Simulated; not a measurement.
# Ti3Si8Mo: the cost of one run

Program: an electronic-structure code. Level of theory: DFT PBE, scalar-relativistic, plane waves, PAW. These are calculated values, not measurements.

### 1 Starting point

The structure is orthorhombic, space group Cmmm (No. 65). The conventional cell has a = 4.717 Å, b = 8.194 Å, c = 9.435 Å, α = 90.00°, β = 90.00°, γ = 90.00°. Around Ti (site symmetry mm2) lie 10 Si at 2.73 Å. Around Ti (site symmetry mmm) lie 10 Si at 2.73 Å. Si (site symmetry m) is surrounded by 5 Si at 2.72 to 2.74 Å and 4 Ti at 2.73 Å and 1 Mo at 2.73 Å. Si (site symmetry m2m) is surrounded by 5 Si at 2.72 to 2.74 Å and 5 Ti at 2.73 Å. Si (site symmetry m2m) has 5 Si at 2.72 to 2.74 Å and 3 Mo at 2.73 Å and 2 Ti at 2.73 Å as nearest neighbours. Around Mo (site symmetry mmm) lie 10 Si at 2.73 Å.

Coordinates:

```xyz
12
Lattice="2.3587 -4.0972 0.0000 2.3587 4.0972 0.0000 0.0000 0.0000 9.4348" Properties=species:S:1:pos:R:3 pbc="T T T"
Ti    0.0000    0.0000    7.0761
Ti    2.3587    0.0000    4.7174
Ti    0.0000    0.0000    2.3587
Si    2.3587   -1.3685    7.0761
Si    2.3587    2.7287    4.7174
Si    2.3587   -1.3685    2.3587
Si    2.3587    2.7287    0.0000
Si    2.3587    1.3685    7.0761
Si    2.3587   -2.7287    4.7174
Si    2.3587    1.3685    2.3587
Si    2.3587   -2.7287    0.0000
Mo    2.3587    0.0000    0.0000
```

The start is an ordering of an alloy on its end members' structure types: elements ordered on the sites of the Si2Mo type, Ti/Mo on Mo (Cmmm, No. 65).

### 2 A first look at the guess

Input file input.yaml:

```yaml
crystal:
  lattice:
    - [2.3586932, -4.09717272, 0.0]
    - [2.3586932, 4.09717272, 0.0]
    - [0.0, 0.0, 9.43477281]
  atoms:
    - { symbol: Ti, position: [0.0, 0.0, 0.75] }
    - { symbol: Ti, position: [0.5, 0.5, 0.5] }
    - { symbol: Ti, position: [0.0, 0.0, 0.25] }
    - { symbol: Si, position: [0.667, 0.333, 0.75] }
    - { symbol: Si, position: [0.167, 0.833, 0.5] }
    - { symbol: Si, position: [0.667, 0.333, 0.25] }
    - { symbol: Si, position: [0.167, 0.833, 0.0] }
    - { symbol: Si, position: [0.333, 0.667, 0.75] }
    - { symbol: Si, position: [0.833, 0.167, 0.5] }
    - { symbol: Si, position: [0.333, 0.667, 0.25] }
    - { symbol: Si, position: [0.833, 0.167, 0.0] }
    - { symbol: Mo, position: [0.5, 0.5, 0.0] }
basis:
  ecutwfc: 420
kpoints:
  mp_grid: { grid: [4, 4, 2] }
hamiltonian:
  xc: pbe
scf:
  occupations: { method: gaussian, width: 0.1 }
  lower_state_search: "off"
output:
  forces: true
  stress: true
  eigenvalues: true
```

Started as:

```sh
$ dft run input.yaml --threads 1 --pin off --max-ram 2560MiB --backend cpu --events-out ev --progress --plain --runs-dir out
```

What time and memory should one allow on 1 thread of Arm Neoverse V1, shared host?

About 8.9 s, with a peak of 0.47 GiB.
